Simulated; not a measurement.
# ThGe2 (MoSi2 type): from the first guess to the electronic structure, part 3 of 3

Task: find the zero-pressure cell of ThGe2 (MoSi2 type) and describe its electrons. This structure was made by substitution into a known type, so it needn't be the compound's stable form.

DFT LDA, scalar-relativistic, plane waves, PAW. The steps go on from the part before.

**7. The same volume on a finer mesh, shape and atoms relaxed**

Contents of input.yaml:

```yaml
crystal:
  lattice:
    - [-2.0810200571, 2.0810200571, 4.077417674]
    - [2.0810200571, -2.0810200571, 4.077417674]
    - [2.0810200571, 2.0810200571, -4.077417674]
  atoms:
    - { symbol: Th, position: [0.0, 0.0, 0.0] }
    - { symbol: Ge, position: [0.3565080774, 0.3565080774, 0.0] }
    - { symbol: Ge, position: [0.6434919226, 0.6434919226, 0.0] }
basis:
  ecutwfc: 420
  ecutrho_ratio: 4
kpoints:
  mp_grid: { grid: [10, 10, 10] }
hamiltonian:
  xc: lda
scf:
  occupations: { method: gaussian, width: 0.05 }
output:
  forces: true
  stress: true
  eigenvalues: true
relax:
  f_tol: 0.01
  max_steps: 40
  cell: { stress_tol: 0.1, fix: [volume] }
```

The run is started by

```bash
> dft run input.yaml --threads 4 --pin off --max-ram 4096MiB --backend cpu --events-out ev --progress --plain --runs-dir out
```

The program printed, cut to the lines that bear on the results:

```text
Warning: RAYON_NUM_THREADS=4 ignored (pool sized by the plan → 4); use --threads N
[...]
Pseudopotentials: kind: paw
Pseudopotential: Th, paw, valence charge 12, recommended cutoff 420 eV (normal), Th.paw
Pseudopotential: Ge, paw, valence charge 14, recommended cutoff 420 eV (normal), Ge.paw
Functional definition: SPW92
[...]
Crystal: 3 atoms, lattice volume = 70.631 Å³
Basis set: ecut = 420 eV, 1361 PW (Γ)
[...]
  cell:  # Å, volume = 70.6314 Å³
    - [-2.0777457305494096, 2.0777457305494096, 4.0902790328607015]
    - [2.0777457305494096, -2.0777457305494096, 4.0902790328607015]
    - [2.0777457305494096, 2.0777457305494096, -4.0902790328607015]
  atoms:
    - { symbol: Th, position: [1.772694156236861e-20, 1.772694156236863e-20, 1.4460531160370508e-35] }
    - { symbol: Ge, position: [0.3567616940520519, 0.3567616940520519, -1.2573710369521693e-34] }
    - { symbol: Ge, position: [0.6432383059479482, 0.6432383059479482, -2.087372649099976e-34] }
```

It took 13 s on 4 threads of an x86-64 CPU, shared host; peak memory 0.56 GiB.

The steps of the relaxation:

```
step  energy from step 1 (meV/atom)  largest force component (eV/Å)  pressure (GPa)  volume (Å³/atom)
   1                            0.0                           0.022           -0.03            23.544
   2                            0.1                           0.087           -0.15            23.544
   3                           -0.3                           0.005           -0.12            23.544
   4                           -0.3                           0.005           -0.12            23.544
```

Step 1 is the start. Step 2 was tried and not accepted. Step 4 repeats the geometry before it on a plane-wave basis chosen anew for the final cell, which leaves the energy as it was. The run keeps the 16 symmetry operations that it found, so it can't reach a distortion that breaks them.

This gives: volume 23.544 Å³/atom, pressure -0.12 GPa, a metal on this mesh.

**8. Stepping to 23.450 Å³/atom, shape and atoms relaxed**

Contents of input.yaml:

```yaml
crystal:
  lattice:
    - [-2.0749717009, 2.0749717009, 4.0848180397]
    - [2.0749717009, -2.0749717009, 4.0848180397]
    - [2.0749717009, 2.0749717009, -4.0848180397]
  atoms:
    - { symbol: Th, position: [0.0, 0.0, 0.0] }
    - { symbol: Ge, position: [0.3567616941, 0.3567616941, 0.0] }
    - { symbol: Ge, position: [0.6432383059, 0.6432383059, 0.0] }
basis:
  ecutwfc: 420
  ecutrho_ratio: 4
kpoints:
  mp_grid: { grid: [10, 10, 10] }
hamiltonian:
  xc: lda
scf:
  occupations: { method: gaussian, width: 0.05 }
output:
  forces: true
  stress: true
  eigenvalues: true
relax:
  f_tol: 0.01
  max_steps: 40
  cell: { stress_tol: 0.1, fix: [volume] }
```

The run is started by

```bash
> dft run input.yaml --threads 4 --pin off --max-ram 4096MiB --backend cpu --events-out ev --progress --plain --runs-dir out
```

The program printed, cut to the lines that bear on the results:

```text
Warning: RAYON_NUM_THREADS=4 ignored (pool sized by the plan → 4); use --threads N
[...]
[... 4 set-up lines as earlier in the session ...]
[...]
Crystal: 3 atoms, lattice volume = 70.349 Å³
Basis set: ecut = 420 eV, 1361 PW (Γ)
[...]
  cell:  # Å, volume = 70.3489 Å³
    - [-2.074449559295014, 2.074449559295014, 4.086874606328688]
    - [2.074449559295014, -2.074449559295014, 4.086874606328688]
    - [2.074449559295014, 2.074449559295014, -4.086874606328688]
  atoms:
    - { symbol: Th, position: [2.646739521632831e-35, -1.7101079557581986e-35, 9.366315658746322e-36] }
    - { symbol: Ge, position: [0.3566155734363322, 0.3566155734363322, -1.9809864189257206e-35] }
    - { symbol: Ge, position: [0.6433844265636678, 0.6433844265636678, 1.8310483532535556e-36] }
```

It took 31 s on 4 threads of an x86-64 CPU, shared host; peak memory 0.55 GiB.

Relaxation path:

```
step  energy from step 1 (meV/atom)  largest force component (eV/Å)  pressure (GPa)  volume (Å³/atom)
   1                            0.0                           0.026            0.25            23.450
   2                            0.0                           0.011            0.21            23.450
   3                            0.0                           0.003            0.20            23.450
   4                            0.0                           0.003            0.20            23.450
```

Step 1 is the start. Step 4 repeats the geometry before it on a plane-wave basis chosen anew for the final cell, which leaves the energy as it was.

Result: volume 23.450 Å³/atom, pressure 0.20 GPa, metallic.

**9. Stepping to 23.507 Å³/atom, shape and atoms relaxed**

Contents of input.yaml:

```yaml
crystal:
  lattice:
    - [-2.076149414, 2.076149414, 4.0902234913]
    - [2.076149414, -2.076149414, 4.0902234913]
    - [2.076149414, 2.076149414, -4.0902234913]
  atoms:
    - { symbol: Th, position: [0.0, 0.0, 0.0] }
    - { symbol: Ge, position: [0.3566155734, 0.3566155734, 0.0] }
    - { symbol: Ge, position: [0.6433844266, 0.6433844266, 0.0] }
basis:
  ecutwfc: 420
  ecutrho_ratio: 4
kpoints:
  mp_grid: { grid: [10, 10, 10] }
hamiltonian:
  xc: lda
scf:
  occupations: { method: gaussian, width: 0.05 }
output:
  forces: true
  stress: true
  eigenvalues: true
relax:
  f_tol: 0.01
  max_steps: 40
  cell: { stress_tol: 0.1, fix: [volume] }
```

The run is started by

```bash
> dft run input.yaml --threads 4 --pin off --max-ram 4096MiB --backend cpu --events-out ev --progress --plain --runs-dir out
```

The program printed, cut to the lines that bear on the results:

```text
Warning: RAYON_NUM_THREADS=4 ignored (pool sized by the plan → 4); use --threads N
[...]
[... 4 set-up lines as earlier in the session ...]
[...]
Crystal: 3 atoms, lattice volume = 70.522 Å³
Basis set: ecut = 420 eV, 1361 PW (Γ)
[...]
  cell:  # Å, volume = 70.5219 Å³
    - [-2.0763186154359197, 2.0763186154359197, 4.08955688504412]
    - [2.0763186154359197, -2.0763186154359197, 4.08955688504412]
    - [2.0763186154359197, 2.0763186154359197, -4.08955688504412]
  atoms:
    - { symbol: Th, position: [-4.4178603556815904e-21, -4.4178603556815265e-21, 2.929087890903582e-35] }
    - { symbol: Ge, position: [0.35667510734269614, 0.35667510734269614, 5.794732995689172e-36] }
    - { symbol: Ge, position: [0.6433248926573039, 0.6433248926573039, -3.4670851559806907e-35] }
```

Wall time 21 s (4 threads of an x86-64 CPU, shared host); peak memory 0.55 GiB.

Step by step:

```
step  energy from step 1 (meV/atom)  largest force component (eV/Å)  pressure (GPa)  volume (Å³/atom)
   1                            0.0                           0.015           -0.03            23.507
   2                            0.0                           0.004           -0.01            23.507
   3                            0.0                           0.004           -0.01            23.507
```

Step 1 is the start. Step 3 repeats the geometry before it on a plane-wave basis chosen anew for the final cell, which leaves the energy as it was.

In short: volume 23.507 Å³/atom, pressure -0.01 GPa, metallic.

**10. The volume search in one table**

```
step  level      mesh       relaxed  volume (Å³/atom)  pressure (GPa)
   2    LDA     6×6×6       nothing            27.179          -12.62
   3    LDA     6×6×6  shape, atoms            27.179           -8.92
   4    LDA     6×6×6  shape, atoms            25.820           -6.40
   5    LDA     6×6×6  shape, atoms            24.529           -3.17
   6    LDA     6×6×6  shape, atoms            23.544           -0.02
   7    LDA  10×10×10  shape, atoms            23.544           -0.12
   8    LDA  10×10×10  shape, atoms            23.450            0.20
   9    LDA  10×10×10  shape, atoms            23.507           -0.01
```

The cell before and after:

| cell as typed | before | after | change |
| --- | --- | --- | --- |
| a (Å) | 5.730 | 5.035 | -12.1 % |
| b (Å) | 5.730 | 5.035 | -12.1 % |
| c (Å) | 5.730 | 5.035 | -12.1 % |
| α (°) | 138.56 | 131.29 | -7.28° |
| β (°) | 138.56 | 131.29 | -7.28° |
| γ (°) | 60.04 | 71.36 | +11.32° |
| volume (Å³/atom) | 27.179 | 23.507 | -13.5 % |
| shortest distance (Å) | 3.268 | 2.345 | -28.3 % |
| space group | I4/mmm | I4/mmm | same |

**11. A single point with the electronic structure**

Contents of input.yaml:

```yaml
crystal:
  lattice:
    - [-2.0763186154, 2.0763186154, 4.089556885]
    - [2.0763186154, -2.0763186154, 4.089556885]
    - [2.0763186154, 2.0763186154, -4.089556885]
  atoms:
    - { symbol: Th, position: [0.0, 0.0, 0.0] }
    - { symbol: Ge, position: [0.3566751073, 0.3566751073, 0.0] }
    - { symbol: Ge, position: [0.6433248927, 0.6433248927, 0.0] }
basis:
  ecutwfc: 420
  ecutrho_ratio: 4
kpoints:
  mp_grid: { grid: [10, 10, 10] }
  band_path:
    path:
      - [[0.0, 0.0, 0.0], [0.0, 0.0, 0.5], [0.25, 0.25, 0.25], [0.0, 0.5, 0.0], [0.0, 0.0, 0.0], [0.5, 0.5, -0.5], [0.31444296, 0.68555704, -0.31444296]]
      - [[-0.31444296, 0.31444296, 0.31444296], [0.0, 0.0, 0.0]]
      - [[0.0, 0.0, 0.5], [-0.12888592, 0.12888592, 0.5]]
      - [[0.5, 0.5, -0.12888592], [0.5, 0.5, -0.5]]
    npoints: 14
hamiltonian:
  xc: lda
scf:
  occupations: { method: gaussian, width: 0.05 }
  n_extra_bands: 13
output:
  forces: true
  stress: true
  eigenvalues: true
  populations: true
  hubbard: { sites: [{ species: Th, l: f }] }
  dos: { projected: true, de: 0.02, nscf_kmesh: { grid: [15, 15, 15] } }
  bader: false
  write_density: true
  write_potential: true
  elf: true
  volumetric_format: npy
```

The run is started by

```bash
> dft run input.yaml --threads 4 --pin off --max-ram 4096MiB --backend cpu --events-out ev --progress --plain --runs-dir out
```

The program printed:

```text
Warning: RAYON_NUM_THREADS=4 ignored (pool sized by the plan → 4); use --threads N
Th: projections on atomic orbitals take those of the free atom [Xe 4f14 5d10] 5f0 6s2 6p6 6d2 7s2, of charge +0.00 (hamiltonian.pseudopotentials.projection_atoms); the dataset's partial waves leave at most 9.8e-5 of an orbital's norm unspanned inside its sphere
scf.n_extra_bands = 13 over 20 filled bands (N_el = 40.0): the run solves 33 bands
[... 7 set-up lines as earlier in the session ...]
Crystal: 3 atoms, lattice volume = 70.522 Å³
Basis set: ecut = 420 eV, 1361 PW (Γ)
Bands: 33, of which v1, the nominal top of the filled ones, is band 20 counted from 1 (19 counted from 0)
[... 1 set-up line as earlier in the session ...]
Space group: I4/mmm (ITA 139), of the structure as read, at distance tolerance 4.1e-5 Å
k-points: 102 of 1000
[... 10 set-up lines as earlier in the session ...]
SCF iter   1: F=—  HF=-21304.892280 eV  |F-HF|=—  |Δ(HF+E_count)|=         —  Δρ=6.01e-3  dr2=2.04e-2  ethr=1.77e-3  ⟨swp⟩=5.4  Hψ=13258  notcnv=0  defer=177
preconditioner: auto → Kerker (q_TF=auto, 2.482 Å⁻¹)  [metal: Δε(μ)=0.009 eV  Ē_g=19.922 eV  σ=0.050 eV  W_gap=0.10  n_scr=14 (ndim 8)  ℏωp=27.3 eV  f_vac=0.000  D(μ)=2.16/eV (n_scr^D=14)]
SCF iter   2: F=—  HF=-21304.886531 eV  |F-HF|=—  |Δ(HF+E_count)|=   5.75e-3  Δρ=3.49e-3  dr2=8.41e-3  ethr=5.11e-5  ⟨swp⟩=2.1  Hψ=5046  notcnv=0  defer=348
SCF iter   3: F=—  HF=-21304.883989 eV  |F-HF|=—  |Δ(HF+E_count)|=   2.54e-3  Δρ=4.82e-4  dr2=2.15e-4  ethr=2.10e-5  ⟨swp⟩=2.0  Hψ=4347  notcnv=0  defer=348
SCF iter   4: F=—  HF=-21304.883859 eV  |F-HF|=—  |Δ(HF+E_count)|=   1.30e-4  Δρ=3.31e-4  dr2=7.93e-5  ethr=5.38e-7  ⟨swp⟩=2.1  Hψ=4575  notcnv=0  defer=348
SCF iter   5: F=—  HF=-21304.883840 eV  |F-HF|=—  |Δ(HF+E_count)|=   1.97e-5  Δρ=8.36e-5  dr2=8.92e-6  ethr=1.98e-7  ⟨swp⟩=2.3  Hψ=4606  notcnv=0  defer=348
SCF iter   6: F=—  HF=-21304.883838 eV  |F-HF|=—  |Δ(HF+E_count)|=   1.79e-6  Δρ=2.11e-5  dr2=5.77e-7  ethr=2.23e-8  ⟨swp⟩=2.0  Hψ=3317  notcnv=0  defer=348
SCF iter   7: F=-21304.883838 eV  HF=-21304.883838 eV  |F-HF|=1.79e-9  |Δ(HF+E_count)|=   8.91e-8  Δρ=4.38e-6  dr2=1.49e-8  ethr=2.50e-10  ⟨swp⟩=13.7  Hψ=21045  notcnv=0
SCF 1 converged in 7 iterations: F = -21304.883838 eV  dr2 = 1.49e-8
NSCF: frozen V_eff on 130 k-points
NSCF: frozen V_eff on 288 k-points
SCF converged after 7 iterations
Free energy (F): -21304.883838 eV
Harris-Foulkes:  -21304.883838 eV  (|F-HF|=1.79e-9)
Internal energy: -21304.881010 eV  (E = F + TS)
E sigma→0 (E₀):  -21304.882424 eV
Entropy (-TS):   -0.002828 eV (-0.943 meV/atom)
Fermi energy:    12.540665 eV
--- Per-component energies (eV) ---
  E_band       = -217.053820
  E_kinetic    = 451.419873
  E_local      = -5039.165967  (includes V_loc(G=0)·N_el)
  E_nonlocal   = 1002.836590
  E_hartree    = 2178.537999
  E_xc         = -538.433267
  E_vxc        = -311.294447  (∫ρ·V_xc dr)
  E_paw        = -15570.061514  (= ΣΔE_a)
  E_vpaw       = -677.924491  (= ΣTr[D̂ρ^β])
  E_aug_tail   = 0.000574  (compensation charges beyond the density's cutoff)
  E_ewald      = -3794.072829
  E_core_change = 4.057531  (= ΣΔE_core)
  E_smearing   = -0.002828  (= −TS)
  E_closure    = -0.000000  (closes the sum)
  Σ components = -21304.883838   (vs F -21304.883838, Δ=0.00e0)
--- Forces (eV/Å), atoms counted from 1 ---
  atom   1  Th     0.00000000    -0.00000000    -0.00000000
  atom   2  Ge     0.00000000    -0.00000000     0.00417425
  atom   3  Ge    -0.00000000    -0.00000000    -0.00417425
  max |Σ_I F_I| component: 1.39e-16 eV/Å
--- Stress (GPa, compression-positive) ---
       -0.003694       0.000000       0.000000
        0.000000      -0.003694      -0.000000
        0.000000      -0.000000      -0.027669
  P = ⅓ Tr σ = -0.0117 GPa (-0.117 kbar)
--- Band table (eV; the first three rows and the last of 102) ---
  k-point 0: bands = ["-27.1501", "-11.8658", "-11.7259", "-11.7259", "-11.6818", "-11.6522", "-11.6449", "-11.6420", "-11.5949", "-11.5949", "-11.5613", "-5.0802", "-4.8575", "-4.8575", "1.4350", "7.3843", "8.2319", "11.0960", "11.0960", "11.9711", "12.3979", "12.3979", "13.8244", "14.7826", "14.9299", "14.9423", "14.9423", "15.4755", "15.9402", "16.4583", "16.4583", "17.7831", "18.9046"]
  k-point 1: bands = ["-27.1476", "-11.8661", "-11.7267", "-11.7262", "-11.6811", "-11.6521", "-11.6439", "-11.6436", "-11.5950", "-11.5933", "-11.5595", "-5.0846", "-4.9267", "-4.8902", "1.6710", "7.1692", "8.3514", "10.7224", "11.3074", "11.6467", "11.7496", "12.8995", "14.1193", "14.7860", "14.8655", "14.9214", "14.9465", "15.5016", "15.9903", "16.5416", "17.1829", "18.1061", "19.2807"]
  k-point 2: bands = ["-27.1411", "-11.8670", "-11.7283", "-11.7269", "-11.6798", "-11.6519", "-11.6477", "-11.6412", "-11.5955", "-11.5898", "-11.5549", "-5.0961", "-5.0728", "-4.9749", "2.2005", "6.8189", "8.4606", "10.0190", "10.1714", "11.6958", "12.8386", "13.6599", "14.5710", "14.6713", "14.7903", "14.8609", "14.9596", "15.6467", "16.0214", "16.3831", "16.8324", "19.9827", "20.3185"]
  k-point 101: bands = ["-27.1464", "-11.8739", "-11.7336", "-11.7336", "-11.6642", "-11.6620", "-11.6615", "-11.6331", "-11.5826", "-11.5826", "-11.5371", "-5.4219", "-4.9065", "-4.9065", "2.6027", "5.2367", "11.2353", "11.2738", "11.2738", "11.3143", "13.9826", "14.3829", "14.3829", "14.4986", "14.5829", "14.7061", "14.7061", "15.3086", "15.8357", "15.8357", "16.3518", "18.0160", "18.0160"]
--- Löwdin populations: 3 sites ---
  site symbol       q [e]
     0     Th     11.7977
     1     Ge     14.0658
     2     Ge     14.0658
  spilling = 0.001767 (of n_electrons = 40.000000)
--- Occupation matrices: 1 shell (Löwdin-built; ε = 2.00e-2, provisional) ---
  Th0 f_5F: site group D4h (4/mmm)
  Th0 f_5F -      Tr n = 0.2966  λ = 0.019 0.031 0.031 0.043 0.043 0.047 0.083  [6× xz2 0.17 Eu(0.67) | z3 1.00 A2u(1.00)]
  Tr n, λ and their labels are of the run-group-symmetrised matrices; stabiliser: 32 of 32 elements of G0×{1,Θ} (closed), max defect 3.4e-16 at τ = 4.2e-3
```

Wall time 32 s (4 threads of an x86-64 CPU, shared host); peak memory 0.68 GiB.

In short: volume 23.507 Å³/atom, pressure -0.01 GPa, a metal on this mesh.

Levels next to the Fermi level at the named points, in eV from the Fermi level:

```
point             filled           empty
    Γ  -0.57 -0.14 -0.14  1.28 2.24 2.39
    X  -2.89 -2.64 -0.22  0.28 1.63 1.89
    P  -3.23 -3.23 -1.16  0.04 0.04 1.27
    N  -3.59 -2.31 -2.15  0.39 0.49 0.69
    M  -1.27 -1.27 -1.23  1.44 1.84 1.84
    S  -4.44 -2.19 -1.63  0.61 0.86 1.15
   S0  -4.44 -2.19 -1.63  0.61 0.86 1.15
    R  -2.60 -2.54 -1.44  0.45 1.53 1.83
    G  -2.60 -2.54 -1.44  0.45 1.53 1.83
```

Bands that cross the Fermi level on the path (counted from 0), with the number of crossings: 19: 8, 20: 6, 21: 4.

The density of states, summed over windows 1 eV wide (Fermi level at zero):

```
from  to  total  Th 5f  Ge 4p  Th 6d  Ge 4s
  -7  -6   1.05   0.03   0.16   0.19   0.63
  -6  -5   0.14   0.01   0.01   0.02   0.09
  -5  -4   0.19   0.00   0.12   0.03   0.00
  -4  -3   1.38   0.03   0.82   0.29   0.07
  -3  -2   2.31   0.07   1.31   0.70   0.10
  -2  -1   2.23   0.15   1.29   0.60   0.09
  -1   0   1.79   0.25   0.79   0.60   0.06
   0   1   2.41   0.77   0.83   0.69   0.04
   1   2   3.80   2.51   0.37   0.70   0.05
   2   3   9.70   8.02   0.33   1.15   0.05
   3   4   2.79   1.14   0.40   0.77   0.37
```

Below -7 eV the file holds 2.5 more states, down to its end at -10 eV.

Axes a, b and c in the maps are those of this run's conventional cell (a, b, c = 4.153, 4.153, 8.179 Å).

Density in a lattice plane of the grid's cell (edges 4.15 and 8.18 Å, at 0.000 of the third edge), which holds Th and Ge.

Ten even steps from '0' (0.05 e/Å³) to '9' (47.61 e/Å³):
```
000000000000
000000000000
000000000000
000000000000
000000000000
100000000000
930000000003
310000000001
000000000000
000000000000
000000000000
310000000001
930000000003
100000000000
000000000000
000000000000
000000000000
000000000000
000000000000
000000000000
```
Columns run along the first of these edges and rows up along the second, over one cell in 12 and 20 even steps from the bottom left corner. Atoms in the plane (fractional): Th at (0.00, 0.00), Ge at (0.00, 0.36), Ge at (0.00, 0.64).

ELF in the same plane.

Ten even steps from '0' (0.03) to '9' (0.82):
```
169721212796
997311211379
542001110024
554210001245
666521013566
125641014652
003552125530
014553235541
345653235654
666653235666
345653235654
014553235541
003552125530
125641014652
666531012566
554210001245
542001110024
997311211379
169721212796
009821212890
```
Columns run along the first of these edges and rows up along the second, over one cell in 12 and 20 even steps from the bottom left corner. Atoms in the plane (fractional): Th at (0.00, 0.00), Ge at (0.00, 0.36), Ge at (0.00, 0.64).

Both are smooth fields of the valence electrons: close to the nuclei they are not physical.

Maxima of ELF outside the ion cores: 0.58 beside Ge, off the lines to its neighbours, 1.1 Å from Ge; 0.56 between the atoms, 1.4 Å from Ge.

**12. Results**

The summary covers parts 1 to 3. Changes of volume or cell count from the first structure of part 1.

| quantity | value |
| --- | --- |
| space group | I4/mmm (No. 139) |
| conventional cell | a = 4.153 Å, b = 4.153 Å, c = 8.179 Å, α = 90.00°, β = 90.00°, γ = 90.00° |
| volume | 23.507 Å³/atom |
| pressure | -0.01 GPa |
| gap | none (metal) |
| states at the Fermi level | 2.1 per eV per cell |
| highest ELF outside the cores | 0.58, about 1.1 Å from Ge |

**Reading.** From the first run shown, the volume went from 27.18 to 23.51 Å³/atom (-13.5 %) in 8 runs, where the pressure is zero within 0.01 GPa. Relaxing shape and atoms at fixed volume gained 255 meV/atom in step 3. Bands cross the Fermi level, so it is a metal at this level; the largest share of the states at the Fermi level is Ge 4p (40 % of the projected weight, then Th 6d with 32 %). Spin–orbit coupling is left out, though the cell holds Th; in elements this heavy it can shift levels and gaps by tenths of an eV.
